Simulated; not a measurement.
# Zr2AlC: a trial structure relaxed, part 3 of 3

Aim: relax Zr2AlC from this start, random cell with space group Pmm2 (No. 25), and see where it ends.

DFT PBE, scalar-relativistic, plane waves, PAW.

## (4) The relaxation (candidate A)


File input.yaml:

```yaml
crystal:
  lattice:
    - [2.9935233773, 0.0, 0.0]
    - [0.0, 3.1402489204, 0.0]
    - [0.0, 0.0, 8.3168418819]
  atoms:
    - { symbol: Zr, position: [0.0, 0.5, 0.8122443309] }
    - { symbol: Zr, position: [0.0, 0.5, 0.1877556691] }
    - { symbol: Al, position: [0.0, 0.0, 0.5] }
    - { symbol: C, position: [0.0, 0.0, 0.0] }
basis:
  ecutwfc: 420
kpoints:
  mp_grid: { grid: [16, 14, 6] }
hamiltonian:
  xc: pbe
scf:
  occupations: { method: gaussian, width: 0.1 }
output:
  forces: true
  stress: true
  eigenvalues: true
  write_density: true
  write_potential: true
  elf: true
  volumetric_format: npy
relax:
  adjacent_minimum: "off"
  f_tol: 0.01
  max_steps: 80
  cell: { stress_tol: 0.05 }
```

Started as:

```sh
$ dft run input.yaml --threads 1 --pin off --max-ram 2560MiB --backend cpu --events-out ev --progress --plain --runs-dir out
```

Log:

```text
Warning: RAYON_NUM_THREADS=1 ignored (pool sized by the plan → 1); use --threads N
Engine: dft, aarch64-unknown-linux-gnu
Pseudopotentials: kind: paw
Pseudopotential: Zr, paw, valence charge 12, recommended cutoff 420 eV (normal), Zr.paw
Pseudopotential: Al, paw, valence charge 3, recommended cutoff 420 eV (normal), Al.paw
Pseudopotential: C, paw, valence charge 4, recommended cutoff 420 eV (normal), C.paw
Functional definition: PBE
  parameter kappa = 0.804
  parameter beta = 0.06672455060314922
  exchange = pbe_x(kappa = kappa, mu = beta*pi^2/3)
  correlation = pbe_c(beta = beta)
Crystal: 4 atoms, lattice volume = 78.182 Å³
Basis set: ecut = 420 eV, 1519 PW (Γ), exchange–correlation on 48×48×120 points (8 copies of the dense FFT grid, shifted against one another)
Bands: 20, of which v1, the nominal top of the filled ones, is band 16 counted from 1 (15 counted from 0)
Symmetry: 8 space group operations
Space group: Pmmm (ITA 47), of the structure as read, at distance tolerance 4.3e-5 Å
k-points: 288 of 1344
Non-local potential: Zr, projectors of the file, l = 0: 3, l = 1: 2, l = 2: 2, l = 3: 2
Non-local potential: Al, projectors of the file, l = 0: 2, l = 1: 2, l = 2: 1
Non-local potential: C, projectors of the file, l = 0: 2, l = 1: 2, l = 2: 1
PAW form: soft (Blöchl's): semilocal exchange-correlation on the pseudo side does not see the compensation charge
PAW one-centre angular grid: Zr, 590 points (default); XC on 64 Gauss nodes
PAW one-centre angular grid: Al, 110 points (default); XC on 64 Gauss nodes
PAW one-centre angular grid: C, 110 points (default); XC on 64 Gauss nodes
Initial density: superposition of atomic densities (neutral atoms: chi_scale 0, normalization atom), corrected by the library's trained network
Initial wavefunctions: pseudopotential atomic-orbital guess
Functional: x = pbe(κ = 0.804, μ = 0.2195149727645171), c = pbe(β = 0.06672455060314922)
SCF iter   1: F=—  HF=-9155.014879 eV  |F-HF|=—  |Δ(HF+E_count)|=         —  Δρ=4.73e-3  dr2=1.24e-2  ethr=1.77e-3  ⟨swp⟩=5.3  Hψ=26399  notcnv=0
preconditioner: auto → Kerker (q_TF=auto, 2.338 Å⁻¹)  [metal: Δε(μ)=0.014 eV  Ē_g=4.938 eV  σ=0.100 eV  W_gap=0.08  n_scr=18 (ndim 8)  ℏωp=16.3 eV  f_vac=0.000  D(μ)=2.13/eV (n_scr^D=12)]
SCF iter   2: F=—  HF=-9155.014715 eV  |F-HF|=—  |Δ(HF+E_count)|=   1.64e-4  Δρ=2.80e-3  dr2=5.16e-3  ethr=4.01e-5  ⟨swp⟩=1.2  Hψ=8543  notcnv=0
SCF iter   3: F=—  HF=-9155.014576 eV  |F-HF|=—  |Δ(HF+E_count)|=   1.39e-4  Δρ=3.93e-4  dr2=1.38e-4  ethr=1.66e-5  ⟨swp⟩=2.3  Hψ=9829  notcnv=0
SCF iter   4: F=—  HF=-9155.014574 eV  |F-HF|=—  |Δ(HF+E_count)|=   1.53e-6  Δρ=1.46e-4  dr2=3.09e-5  ethr=4.46e-7  ⟨swp⟩=2.0  Hψ=7484  notcnv=0
SCF iter   5: F=—  HF=-9155.014581 eV  |F-HF|=—  |Δ(HF+E_count)|=   6.80e-6  Δρ=4.74e-5  dr2=1.42e-6  ethr=9.96e-8  ⟨swp⟩=2.0  Hψ=7453  notcnv=0
SCF iter   6: F=—  HF=-9155.014582 eV  |F-HF|=—  |Δ(HF+E_count)|=   2.89e-7  Δρ=1.17e-5  dr2=1.78e-7  ethr=4.59e-9  ⟨swp⟩=2.0  Hψ=7781  notcnv=0
SCF iter   7: F=-9155.014582 eV  HF=-9155.014582 eV  |F-HF|=3.10e-9  |Δ(HF+E_count)|=   2.31e-9  Δρ=2.71e-6  dr2=8.17e-9  ethr=3.23e-10  ⟨swp⟩=7.3  Hψ=32116  notcnv=0
the search or the solves at the SCF's close seem to have found levels that the self-consistency loop had missed (the run counts 1). By its estimate they hold under 1e-12 electrons; where the run keeps them, the occupations were computed again with them
SCF 1 converged in 7 iterations: F = -9155.014582 eV  dr2 = 8.17e-9
relax step   1: F+E_penalty+E_count = -9155.01458151 eV  Δ(F+E_penalty+E_count) = +0.000e0 eV  max|allowed force component| = 5.096e-2 eV/Å  Δτ_max = 0.0000 Å  P = -0.251 GPa  Ω = 78.182 Å³  (7 SCF iters, dr2 threshold 1.00e-7 eV, accepted)
Crystal: 4 atoms, lattice volume = 76.542 Å³
Basis set: ecut = 420 eV, 1497 PW (Γ), exchange–correlation on 48×48×120 points (8 copies of the dense FFT grid, shifted against one another)
Initial density: handed on by an earlier stage of this run
Initial wavefunctions: those handed on with the density
iter 1 solved again at ethr=6.87e-5 eV; its pass at ethr=3.10e-3 eV (dr2=2.13e-2 eV) is discarded
SCF iter   1: F=—  HF=-9155.027313 eV  |F-HF|=—  |Δ(HF+E_count)|=         —  Δρ=4.23e-3  dr2=2.19e-2  ethr=6.87e-5  ⟨swp⟩=1.0  Hψ=37299  notcnv=0
preconditioner: auto → Kerker (q_TF=auto, 2.347 Å⁻¹)  [metal: Δε(μ)=0.003 eV  Ē_g=4.974 eV  σ=0.100 eV  W_gap=0.02  n_scr=18 (ndim 8)  ℏωp=16.4 eV  f_vac=0.000  D(μ)=2.57/eV (n_scr^D=18)]
SCF iter   2: F=—  HF=-9155.023323 eV  |F-HF|=—  |Δ(HF+E_count)|=   3.99e-3  Δρ=2.08e-3  dr2=4.44e-3  ethr=6.87e-5  ⟨swp⟩=2.0  Hψ=6449  notcnv=0
SCF iter   3: F=—  HF=-9155.022284 eV  |F-HF|=—  |Δ(HF+E_count)|=   1.04e-3  Δρ=7.62e-4  dr2=7.32e-4  ethr=1.43e-5  ⟨swp⟩=2.1  Hψ=7399  notcnv=0
SCF iter   4: F=—  HF=-9155.022120 eV  |F-HF|=—  |Δ(HF+E_count)|=   1.63e-4  Δρ=1.82e-4  dr2=2.85e-5  ethr=2.36e-6  ⟨swp⟩=2.3  Hψ=7509  notcnv=0
SCF iter   5: F=—  HF=-9155.022133 eV  |F-HF|=—  |Δ(HF+E_count)|=   1.28e-5  Δρ=3.41e-5  dr2=1.14e-6  ethr=9.19e-8  ⟨swp⟩=2.4  Hψ=8040  notcnv=0
SCF iter   6: F=-9155.022133 eV  HF=-9155.022133 eV  |F-HF|=4.35e-10  |Δ(HF+E_count)|=   5.59e-9  Δρ=6.25e-6  dr2=2.94e-8  ethr=1.29e-9  ⟨swp⟩=9.2  Hψ=39968  notcnv=0
SCF 2 converged in 6 iterations: F = -9155.022133 eV  dr2 = 2.94e-8
relax step   2: F+E_penalty+E_count = -9155.02213297 eV  Δ(F+E_penalty+E_count) = -7.551e-3 eV  max|allowed force component| = 1.562e-1 eV/Å  Δτ_max = 0.0003 Å  P = +0.542 GPa  Ω = 76.542 Å³  energy of the carried Pulay correction = +8.605e-4 eV  (6 SCF iters, dr2 threshold 4.00e-7 eV, accepted)
Crystal: 4 atoms, lattice volume = 77.105 Å³
Basis set: ecut = 420 eV, 1509 PW (Γ), exchange–correlation on 48×48×120 points (8 copies of the dense FFT grid, shifted against one another)
iter 1 solved again at ethr=8.54e-5 eV; its pass at ethr=3.10e-3 eV (dr2=2.65e-2 eV) is discarded
SCF iter   1: F=—  HF=-9155.029057 eV  |F-HF|=—  |Δ(HF+E_count)|=         —  Δρ=2.68e-3  dr2=2.62e-2  ethr=8.54e-5  ⟨swp⟩=1.0  Hψ=33683  notcnv=0
preconditioner: auto → Kerker (q_TF=auto, 2.344 Å⁻¹)  [metal: Δε(μ)=0.005 eV  Ē_g=4.953 eV  σ=0.100 eV  W_gap=0.03  n_scr=18 (ndim 8)  ℏωp=16.4 eV  f_vac=0.000  D(μ)=2.26/eV (n_scr^D=18)]
SCF iter   2: F=—  HF=-9155.026717 eV  |F-HF|=—  |Δ(HF+E_count)|=   2.34e-3  Δρ=1.24e-3  dr2=6.10e-3  ethr=8.45e-5  ⟨swp⟩=1.1  Hψ=5787  notcnv=0
SCF iter   3: F=—  HF=-9155.025930 eV  |F-HF|=—  |Δ(HF+E_count)|=   7.87e-4  Δρ=5.55e-4  dr2=9.74e-4  ethr=1.97e-5  ⟨swp⟩=1.5  Hψ=5989  notcnv=0
SCF iter   4: F=—  HF=-9155.025800 eV  |F-HF|=—  |Δ(HF+E_count)|=   1.30e-4  Δρ=1.73e-4  dr2=4.24e-5  ethr=3.14e-6  ⟨swp⟩=2.0  Hψ=7282  notcnv=0
SCF iter   5: F=—  HF=-9155.025803 eV  |F-HF|=—  |Δ(HF+E_count)|=   2.89e-6  Δρ=3.98e-5  dr2=2.22e-6  ethr=1.37e-7  ⟨swp⟩=2.0  Hψ=7872  notcnv=0
SCF iter   6: F=-9155.025802 eV  HF=-9155.025802 eV  |F-HF|=1.57e-8  |Δ(HF+E_count)|=   2.38e-7  Δρ=7.56e-6  dr2=6.15e-8  ethr=1.29e-9  ⟨swp⟩=9.4  Hψ=41083  notcnv=0
the search or the solves at the SCF's close seem to have found levels that the self-consistency loop had missed (the run counts 1). By its estimate they hold under 1e-12 electrons; where the run keeps them, the occupations were computed again with them
SCF 3 converged in 6 iterations: F = -9155.025802 eV  dr2 = 6.15e-8
relax step   3: F+E_penalty+E_count = -9155.02580246 eV  Δ(F+E_penalty+E_count) = -3.669e-3 eV  max|allowed force component| = 1.142e-1 eV/Å  Δτ_max = 0.0139 Å  P = -0.247 GPa  Ω = 77.105 Å³  energy of the carried Pulay correction = +5.630e-4 eV  (6 SCF iters, dr2 threshold 4.00e-7 eV, accepted)
Crystal: 4 atoms, lattice volume = 77.153 Å³
iter 1 solved again at ethr=2.09e-5 eV; its pass at ethr=3.10e-3 eV (dr2=6.47e-3 eV) is discarded
SCF iter   1: F=—  HF=-9155.027207 eV  |F-HF|=—  |Δ(HF+E_count)|=         —  Δρ=1.33e-3  dr2=6.36e-3  ethr=2.09e-5  ⟨swp⟩=1.0  Hψ=28715  notcnv=0
preconditioner: auto → Kerker (q_TF=auto, 2.344 Å⁻¹)  [metal: Δε(μ)=0.011 eV  Ē_g=4.972 eV  σ=0.100 eV  W_gap=0.06  n_scr=18 (ndim 8)  ℏωp=16.4 eV  f_vac=0.000  D(μ)=2.35/eV (n_scr^D=18)]
SCF iter   2: F=—  HF=-9155.026614 eV  |F-HF|=—  |Δ(HF+E_count)|=   5.93e-4  Δρ=4.36e-4  dr2=1.06e-3  ethr=2.05e-5  ⟨swp⟩=1.9  Hψ=6251  notcnv=0
SCF iter   3: F=—  HF=-9155.026507 eV  |F-HF|=—  |Δ(HF+E_count)|=   1.07e-4  Δρ=1.85e-4  dr2=2.41e-4  ethr=3.41e-6  ⟨swp⟩=1.2  Hψ=5816  notcnv=0
SCF iter   4: F=—  HF=-9155.026491 eV  |F-HF|=—  |Δ(HF+E_count)|=   1.59e-5  Δρ=8.04e-5  dr2=8.08e-6  ethr=7.78e-7  ⟨swp⟩=1.9  Hψ=6446  notcnv=0
SCF iter   5: F=—  HF=-9155.026488 eV  |F-HF|=—  |Δ(HF+E_count)|=   2.24e-6  Δρ=2.88e-5  dr2=1.05e-6  ethr=2.61e-8  ⟨swp⟩=2.0  Hψ=7922  notcnv=0
SCF iter   6: F=-9155.026488 eV  HF=-9155.026488 eV  |F-HF|=6.06e-8  |Δ(HF+E_count)|=   1.09e-7  Δρ=8.07e-6  dr2=8.09e-8  ethr=1.29e-9  ⟨swp⟩=9.2  Hψ=38307  notcnv=0
SCF 4 converged in 6 iterations: F = -9155.026488 eV  dr2 = 8.09e-8
relax step   4: F+E_penalty+E_count = -9155.02648827 eV  Δ(F+E_penalty+E_count) = -6.858e-4 eV  max|allowed force component| = 6.624e-4 eV/Å  Δτ_max = 0.0065 Å  P = -0.052 GPa  Ω = 77.153 Å³  energy of the carried Pulay correction = +5.378e-4 eV  (6 SCF iters, dr2 threshold 4.00e-7 eV, accepted)
Crystal: 4 atoms, lattice volume = 77.108 Å³
iter 1 solved again at ethr=2.09e-8 eV; its pass at ethr=3.10e-3 eV (dr2=6.49e-6 eV) is discarded
SCF iter   1: F=—  HF=-9155.026521 eV  |F-HF|=—  |Δ(HF+E_count)|=         —  Δρ=7.47e-5  dr2=7.47e-6  ethr=2.09e-8  ⟨swp⟩=2.0  Hψ=33364  notcnv=0
preconditioner: auto → Kerker (q_TF=auto, 2.344 Å⁻¹)  [metal: Δε(μ)=0.010 eV  Ē_g=4.965 eV  σ=0.100 eV  W_gap=0.06  n_scr=18 (ndim 8)  ℏωp=16.4 eV  f_vac=0.000  D(μ)=2.33/eV (n_scr^D=18)]
SCF iter   2: F=—  HF=-9155.026533 eV  |F-HF|=—  |Δ(HF+E_count)|=   1.19e-5  Δρ=4.10e-5  dr2=2.20e-6  ethr=2.09e-8  ⟨swp⟩=1.1  Hψ=5789  notcnv=0
SCF iter   3: F=—  HF=-9155.026532 eV  |F-HF|=—  |Δ(HF+E_count)|=   6.09e-7  Δρ=8.85e-6  dr2=1.03e-7  ethr=7.09e-9  ⟨swp⟩=2.5  Hψ=7515  notcnv=0
SCF iter   4: F=—  HF=-9155.026532 eV  |F-HF|=—  |Δ(HF+E_count)|=   2.56e-8  Δρ=4.66e-6  dr2=4.17e-8  ethr=1.10e-10  ⟨swp⟩=7.3  Hψ=31947  notcnv=0
SCF iter   5: F=-9155.026532 eV  HF=-9155.026532 eV  |F-HF|=2.05e-9  |Δ(HF+E_count)|=   4.69e-9  Δρ=1.33e-6  dr2=3.09e-9  ethr=1.10e-10  ⟨swp⟩=6.9  Hψ=27965  notcnv=0
SCF 5 converged in 5 iterations: F = -9155.026532 eV  dr2 = 3.09e-9
relax step   5: F+E_penalty+E_count = -9155.02653199 eV  Δ(F+E_penalty+E_count) = -4.372e-5 eV  max|allowed force component| = 1.624e-4 eV/Å  Δτ_max = 0.0001 Å  P = -0.001 GPa  Ω = 77.108 Å³  energy of the carried Pulay correction = +5.613e-4 eV  (5 SCF iters, dr2 threshold 3.42e-8 eV, accepted)
Basis set: ecut = 420 eV, 1509 PW (Γ), exchange–correlation on 40×48×120 points (8 copies of the dense FFT grid, shifted against one another)
Initial wavefunctions: pseudopotential atomic-orbital guess (no wavefunctions were taken with the density)
iter 1 solved again at ethr=2.39e-8 eV; its pass at ethr=3.10e-3 eV (dr2=7.40e-6 eV) is discarded
SCF iter   1: F=—  HF=-9155.026010 eV  |F-HF|=—  |Δ(HF+E_count)|=         —  Δρ=3.98e-5  dr2=1.88e-7  ethr=2.39e-8  ⟨swp⟩=3.1  Hψ=42804  notcnv=0
SCF iter   2: F=—  HF=-9155.026085 eV  |F-HF|=—  |Δ(HF+E_count)|=   7.44e-5  Δρ=2.08e-5  dr2=3.89e-8  ethr=6.07e-10  ⟨swp⟩=2.0  Hψ=7847  notcnv=0
SCF iter   3: F=—  HF=-9155.026085 eV  |F-HF|=—  |Δ(HF+E_count)|=   2.49e-7  Δρ=4.81e-6  dr2=4.59e-9  ethr=1.25e-10  ⟨swp⟩=2.0  Hψ=7761  notcnv=0
SCF iter   4: F=—  HF=-9155.026085 eV  |F-HF|=—  |Δ(HF+E_count)|=   1.25e-8  Δρ=3.82e-7  dr2=1.06e-10  ethr=1.48e-11  ⟨swp⟩=2.0  Hψ=7643  notcnv=0
SCF iter   5: F=-9155.026085 eV  HF=-9155.026085 eV  |F-HF|=1.09e-11  |Δ(HF+E_count)|=  3.82e-11  Δρ=6.80e-8  dr2=1.57e-11  ethr=1.00e-12  ⟨swp⟩=5.1  Hψ=24710  notcnv=0
SCF 6 converged in 5 iterations: F = -9155.026085 eV  dr2 = 1.57e-11
relax step   6: F+E_penalty+E_count = -9155.02608509 eV  Δ(F+E_penalty+E_count) = +4.469e-4 eV  max|allowed force component| = 9.243e-5 eV/Å  Δτ_max = 0.0000 Å  P = -0.008 GPa  Ω = 77.108 Å³  stress off target by 2.28e-2 GPa  SCF on the basis re-selected at this cell (its energy is not comparable with the rows above)  (5 SCF iters)
basis re-selected at this cell: Δ(F+E_penalty+E_count) = +4.469e-4 eV, ΔP = -0.007 GPa vs the last step (what re-selecting the basis moved, of the pressure what is left beyond the Pulay correction that the steps carried, after the strain that the cell walked since its last selection, with what the two solves' SCF thresholds leave and, on support functions, any second-order correction that the steps lacked; it is no measure of the basis error at this ecutwfc). The dense FFT grid was sized anew with the basis: this SCF ran on 20×24×60 points, the steps before it on 24×24×60, so part of this shift can come from that change (see relax.cell in the input reference). This SCF's stress stands 2.28e-2 GPa from its target on what of the cell is left free (relax.cell.stress_tol is 5.00e-2 GPa) and its largest allowed force component is 9.24e-5 eV/Å (relax.f_tol is 1.00e-2 eV/Å): within both
SCF converged after 5 iterations
Free energy (F): -9155.026085 eV
Harris-Foulkes:  -9155.026085 eV  (|F-HF|=1.09e-11)
Internal energy: -9155.014418 eV  (E = F + TS)
E sigma→0 (E₀):  -9155.020252 eV
Entropy (-TS):   -0.011667 eV (-2.917 meV/atom)
Fermi energy:    10.455038 eV
--- Per-component energies (eV) ---
  E_band       = -239.247090
  E_kinetic    = 773.242025
  E_local      = -2226.105148  (includes V_loc(G=0)·N_el)
  E_nonlocal   = 198.664033
  E_hartree    = 826.683328
  E_xc         = -409.487974
  E_vxc        = -468.197497  (∫ρ·V_xc dr)
  E_paw        = -6473.910739  (= ΣΔE_a)
  E_vpaw       = -170.217310  (= ΣTr[D̂ρ^β])
  E_aug_tail   = 0.000051  (compensation charges beyond the density's cutoff)
  E_ewald      = -1844.099993
  E_smearing   = -0.011667  (= −TS)
  E_closure    = 0.000000  (closes the sum)
  Σ components = -9155.026085   (vs F -9155.026085, Δ=0.00e0)
--- Forces (eV/Å), atoms counted from 1 ---
  atom   1  Zr    -0.00000000     0.00000000     0.00009243
  atom   2  Zr     0.00000000    -0.00000000    -0.00009243
  atom   3  Al    -0.00000000     0.00000000     0.00000000
  atom   4  C      0.00000000    -0.00000000     0.00000000
  max |Σ_I F_I| component: 1.36e-20 eV/Å
--- Stress (GPa, compression-positive) ---
       -0.013445       0.000000       0.000000
        0.000000       0.011443      -0.000000
        0.000000      -0.000000      -0.022811
  P = ⅓ Tr σ = -0.0083 GPa (-0.083 kbar)
--- Band table (eV; the first three rows and the last of 288) ---
  k-point 0: bands = ["-38.1086", "-38.0724", "-16.4329", "-16.0148", "-15.8608", "-15.8008", "-15.7105", "-15.6797", "0.1912", "3.4188", "5.7117", "8.2852", "8.3687", "8.4776", "9.2893", "9.5614", "11.0188", "13.5044", "13.8509", "14.3298"]
  k-point 1: bands = ["-38.1085", "-38.0724", "-16.4322", "-16.0156", "-15.8608", "-15.8008", "-15.7105", "-15.6797", "0.2039", "3.3433", "5.8750", "8.1301", "8.2881", "8.6278", "9.2441", "9.5301", "11.0210", "13.4066", "13.7798", "14.5781"]
  k-point 2: bands = ["-38.1085", "-38.0724", "-16.4307", "-16.0173", "-15.8608", "-15.8008", "-15.7105", "-15.6798", "0.2300", "3.2066", "6.2499", "7.7536", "8.2940", "8.7809", "9.1081", "9.5083", "11.0254", "13.2459", "13.6633", "14.5817"]
  k-point 287: bands = ["-37.9271", "-37.8929", "-16.6934", "-16.6498", "-16.3715", "-16.2909", "-16.1757", "-15.8142", "1.7792", "6.3406", "7.7561", "8.0015", "8.2928", "9.5956", "10.1351", "10.1726", "10.6902", "11.3248", "11.3953", "11.8400"]
--- Relaxed structure (5 steps of the walk, 5 accepted, 1 SCFs on fresh bases) ---
  F+E_penalty+E_count = -9155.02608509 eV   max|allowed force component| = 9.243e-5 eV/Å   (the final SCF, on the basis selected at the relaxed cell)
  cell:  # Å, volume = 77.1085 Å³
    - [2.944699124581004, -2.1572714978493757e-33, 3.776658761171248e-18]
    - [-2.2630084454752054e-33, 3.1688289189544747, -4.243173180445927e-33]
    - [1.0492610145200754e-17, -1.1237899069094291e-32, 8.263471196918948]
  atoms:
    - { symbol: Zr, position: [1.4120278643455074e-19, 0.5, 0.8113287699902471] }
    - { symbol: Zr, position: [-1.4120278643454997e-19, 0.5, 0.1886712300097531] }
    - { symbol: Al, position: [3.851859888774472e-34, -4.432085948130149e-36, 0.5] }
    - { symbol: C, position: [2.004234612661816e-35, -1.0780749603559956e-36, 0.0] }
```

Wall time 2.8 min (1 thread of Arm Neoverse V1, shared host); peak memory 0.65 GiB.

The steps of the relaxation:

```csv
step,energy from step 1 (eV/cell),largest force component (eV/Å),pressure (GPa),volume (Å³)
1,0.0000,0.0510,-0.25,78.18
2,-0.0076,0.1562,0.54,76.54
3,-0.0112,0.1142,-0.25,77.11
4,-0.0119,0.0007,-0.05,77.15
5,-0.0120,0.0002,0.00,77.11
6,-0.0115,0.0001,-0.01,77.11
```

Step 1 is the start. Step 6 repeats the geometry before it on a plane-wave basis chosen anew for that cell, so its energy need not be comparable with the rows above.

|  | before | after | change |
| --- | --- | --- | --- |
| a (Å) | 2.994 | 2.945 | -1.6 % |
| b (Å) | 3.140 | 3.169 | +0.9 % |
| c (Å) | 8.317 | 8.263 | -0.6 % |
| volume (Å³/atom) | 19.55 | 19.28 | -1.4 % |
| shortest distance (Å) | 2.214 | 2.223 | +0.4 % |
| space group (0.01 Å) | Pmmm | Pmmm | same |

The run keeps the 8 symmetry operations of the start, so it could not have lowered the symmetry.

Density in a lattice plane of the grid's cell (edges 3.17 and 8.26 Å, at 0.000 of the third edge), which holds Zr and Al and C.

Ten even steps from ' ' (0.07 e/Å³) to '@' (3.97 e/Å³):
```
==--::..      ..::--
......::--==--::....
    ..++@@@@@@++..  
    ..**@@##@@**..  
      --##@@##--    
        ..::..      
                    
                    
                    
                    
                    
                    
                    
        ..::..      
      --##@@##--    
    ..**@@##@@**..  
    ..++@@@@@@++..  
......::--==--::....
==--::..      ..::--
--==::..      ..::==
```
Columns run along the first of these edges and rows up along the second, over one cell in 10 and 20 even steps from the bottom left corner. Atoms in the plane (fractional): Zr at (0.50, 0.81), Zr at (0.50, 0.19), Al at (1.00, 0.50), C at (1.00, 0.00).

ELF in the same plane.

Ten even steps from '0' (0.00) to '9' (0.86):
```
7995212599
9844787448
6338858833
2159606951
2138989831
5323565323
8853111358
8887555788
0158878851
7238888832
0158878851
8887555788
8853111358
5323565323
2138989831
2159606951
6338858833
9844787448
7995212599
0599525995
```
Columns run along the first of these edges and rows up along the second, over one cell in 10 and 20 even steps from the bottom left corner. Atoms in the plane (fractional): Zr at (0.50, 0.81), Zr at (0.50, 0.19), Al at (1.00, 0.50), C at (1.00, 0.00).

Both are smooth fields of the valence electrons: close to the nuclei they are not physical.

Maxima of ELF outside the ion cores: 0.86 beside C, off the lines to its neighbours, 0.8 Å from C; 0.82 beside Al, off the lines to its neighbours, 1.0 Å from Al; 0.78 in the shell around Al, 1.0 Å from Al.

## (5) Changed: ecutrho_ratio 9, preconditioner none

File input.yaml:

```yaml
crystal:
  lattice:
    - [2.9446991246, 0.0, 0.0]
    - [0.0, 3.168828919, 0.0]
    - [0.0, 0.0, 8.2634711969]
  atoms:
    - { symbol: Zr, position: [0.0, 0.5, 0.81132877] }
    - { symbol: Zr, position: [0.0, 0.5, 0.18867123] }
    - { symbol: Al, position: [0.0, 0.0, 0.5] }
    - { symbol: C, position: [0.0, 0.0, 0.0] }
basis:
  ecutwfc: 420
  ecutrho_ratio: 9
kpoints:
  mp_grid: { grid: [16, 14, 6] }
hamiltonian:
  xc: pbe
scf:
  occupations: { method: gaussian, width: 0.1 }
  mixing: { preconditioner: none }
output:
  forces: true
  eigenvalues: true
  stress: true
```

Started as:

```sh
$ dft run input.yaml --threads 1 --pin off --max-ram 2560MiB --backend cpu --events-out ev --progress --plain --runs-dir out
```

Log, cut to the lines that bear on the results:

```text
Warning: RAYON_NUM_THREADS=1 ignored (pool sized by the plan → 1); use --threads N
[...]
[... 5 set-up lines as earlier in the session ...]
[...]
Crystal: 4 atoms, lattice volume = 77.108 Å³
[...]
--- Stress (GPa, compression-positive) ---
       -0.013333       0.000000      -0.000000
        0.000000       0.011353      -0.000000
       -0.000000      -0.000000      -0.022942
  P = ⅓ Tr σ = -0.0083 GPa (-0.083 kbar)
--- Band table (eV; the first three rows and the last of 288) ---
  k-point 0: bands = ["-38.1085", "-38.0724", "-16.4329", "-16.0148", "-15.8608", "-15.8008", "-15.7105", "-15.6797", "0.1912", "3.4188", "5.7117", "8.2852", "8.3687", "8.4776", "9.2893", "9.5614", "11.0187", "13.5044", "13.8509", "14.3298"]
[...]
```

Run time: 24 s. Hardware: 1 thread of Arm Neoverse V1, shared host; peak memory 0.66 GiB.

| run | ending | energy change | pressure (GPa) | gap (eV) | force (eV/Å) | cycles | time |
| --- | --- | --- | --- | --- | --- | --- | --- |
| step 4 | converged | 0 | 0.0 | 0.00 | 0.00 | - | 2.8 min |
| variant | converged | 0.0 meV/atom | 0.0 | 0.00 | 0.00 | 8 | 24 s |

Changing the numerical grids and mixing leaves the energy as it was (0.0 meV/atom).

## (6) Ranking

The summary covers parts 1 to 3. Changes of volume or cell count from the first structure of part 1.

Formation energies count from the elements, computed with the same settings in runs not shown here.

Rows marked E are candidates relaxed earlier by the same steps.

| candidate | start | space group at the end | atoms | volume (Å³/atom) | energy above the lowest (meV/atom) | gap on the mesh (eV) | formation energy (eV/atom) |
| --- | --- | --- | --- | --- | --- | --- | --- |
| E1 | layered alpha-NaFeO2 type (R-3m, No. 166) | R-3m | 4 | 17.36 | 0.0 | 0.00 | -0.650 |
| A | random cell with space group Pmm2 (No. 25) | Pmmm | 4 | 19.28 | 924.6 | 0.00 | +0.275 |

The lowest is E1, in R-3m; A follows 925 meV/atom higher. The ranking holds among these candidates alone. Candidate A ended in another space group than at the start: Pmm2 to Pmmm. With -0.65 eV/atom the lowest lies under the elements, which doesn't yet make it stable against other compounds of them.
